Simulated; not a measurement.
# BLYP/def2-SVP run of C2H8Si (dimethylsilane)

What is the electronic atomisation energy of C2H8Si (dimethylsilane) at BLYP/def2-SVP? 

Program for the calculation: unnamed code.

50 further runs of the same task are left out: 50 set aside as unsound or not needed.

### 1 The structure to begin with

C2H8Si has 11 atoms, charge 0, and is taken as a singlet. SMILES: `C[SiH2]C`. The coordinates come from a PBE0-D4/def2-TZVP relaxation.

Bond lengths: C1–Si2 1.872 Å, Si2–C3 1.872 Å, C1–H4 1.092 Å, C1–H5 1.093 Å, C1–H6 1.093 Å, Si2–H7 1.491 Å, Si2–H8 1.491 Å, C3–H9 1.093 Å, C3–H10 1.092 Å, C3–H11 1.093 Å. Some angles: C1–Si2–C3 111.5°, C1–Si2–H7 109.5°, C1–Si2–H8 109.5°, C3–Si2–H7 109.5°, C3–Si2–H8 109.5°, Si2–C1–H4 111.0°, Si2–C1–H5 110.9°, Si2–C1–H6 110.9°, Si2–C3–H9 110.9°, Si2–C3–H10 111.0°.

### 2 A single-point energy at BLYP/def2-SVP

molecule.yaml reads:

```yaml
basis:
  gaussian:
    orbitals: def2-SVP
crystal:
  periodic: [false, false, false]
  atoms:
    - symbol: C
      position_ang: [-1.050200, 0.967200, -0.661200]
    - symbol: Si
      position_ang: [-0.309200, -0.653200, -0.087600]
    - symbol: C
      position_ang: [1.346600, -0.392300, 0.745700]
    - symbol: H
      position_ang: [-2.015800, 0.806900, -1.146100]
    - symbol: H
      position_ang: [-0.391700, 1.464600, -1.377800]
    - symbol: H
      position_ang: [-1.204900, 1.644900, 0.182100]
    - symbol: H
      position_ang: [-0.139900, -1.564200, -1.256100]
    - symbol: H
      position_ang: [-1.245100, -1.319300, 0.863300]
    - symbol: H
      position_ang: [2.058200, 0.075200, 0.060400]
    - symbol: H
      position_ang: [1.772600, -1.342000, 1.077400]
    - symbol: H
      position_ang: [1.244800, 0.255200, 1.620300]
accuracy: high
hamiltonian:
  xc: {name: BLYP}
output: {orbitals: {seedname: orbitals}}
```

Command:

```bash
$ dft run molecule.yaml --threads 1 --pin off --max-ram 3480MiB --events-out events.jsonl --progress --plain --runs-dir runs
```

The program printed:

```text
Warning: RAYON_NUM_THREADS=1 ignored (pool sized by the plan → 1); use --threads N
Functional definition: BLYP
  name "BLYP"
  parameter beta = 0.0042
  parameter a = 0.04918
  parameter b = 0.132
  parameter c = 0.2533
  parameter d = 0.349
  exchange = b88_x(beta = beta)
  correlation = lyp_c(a = a, b = b, c = c, d = d)
2062 factors; integrals over basis functions are off by at most 3.6e-9 eV
mean field evaluation 1: about -10063.0546 eV, gradient 7.4e1 eV
mean field evaluation 2: about -10045.0642 eV, gradient 1.0e2 eV
mean field evaluation 4: about -10076.4505 eV, gradient 3.0e0 eV
mean field evaluation 8: about -10076.4740 eV, gradient 3.8e-2 eV
mean field evaluation 16: about -10076.4740 eV, gradient 4.1e-7 eV
mean field -10076.47398359 eV, -370.3035888176 hartree, gradient 6.1e-8 eV, S^2 0.000000; 0 other end points of the search recorded, 0 dependent functions left out
reference -10076.47404282 eV, -370.3035909942 hartree; 17, 17 occupied and 69, 69 virtual orbitals, 2062 factors
Total energy: -10076.47404282 eV, -370.3035909942 hartree
```

It took 6 s on 1 thread of Arm Neoverse V2, shared host; peak memory 0.22 GiB.

### 3 The C atom at the same level

run.yaml reads:

```yaml
crystal:
  periodic: [false, false, false]
  atoms:
    - {symbol: C, position_ang: [0.000000, 0.000000, 0.000000]}
basis:
  gaussian:
    orbitals: def2-SVP
magnetization:
  spin_polarized: true
  initial_magnetization: 2
hamiltonian:
  xc: {name: BLYP}
accuracy: high
```

Run the same way, it converges to -37.80070 Eh (log not shown).

### 4 The H atom, same level

job.yaml reads:

```yaml
crystal:
  periodic: [false, false, false]
  atoms:
    - {symbol: H, position_ang: [0.000000, 0.000000, 0.000000]}
basis:
  gaussian:
    orbitals: def2-SVP
magnetization:
  spin_polarized: true
  initial_magnetization: 1
hamiltonian:
  xc: {name: BLYP}
accuracy: high
```

Run the same way, it converges to -0.49640 Eh (log not shown).

### 5 The Si atom at the same level

Changes to run.yaml since step 3:

```diff
@@ -3,3 +3,3 @@
   atoms:
-    - {symbol: C, position_ang: [0.000000, 0.000000, 0.000000]}
+    - {symbol: Si, position_ang: [0.000000, 0.000000, 0.000000]}
 basis:
```

Run the same way, it converges to -289.27769 Eh (log not shown).

### 6 Summary of results

Level: BLYP/def2-SVP.

| quantity | value |
| --- | --- |
| molecule: total energy | -370.30359 Eh |
| molecule: HOMO energy | -7.30 eV |
| molecule: LUMO energy | 0.84 eV |
| molecule: HOMO–LUMO gap | 8.14 eV |
| C atom: total energy | -37.80070 Eh |
| C atom: ⟨S²⟩ | 2.002 |
| H atom: total energy | -0.49640 Eh |
| H atom: ⟨S²⟩ | 0.750 |
| Si atom: total energy | -289.27769 Eh |
| Si atom: ⟨S²⟩ | 2.002 |
| electronic atomisation energy | 39.546 eV |

Taking the molecule apart into free atoms costs 39.55 eV (3816 kJ/mol), before zero-point energy and without spin-orbit coupling.
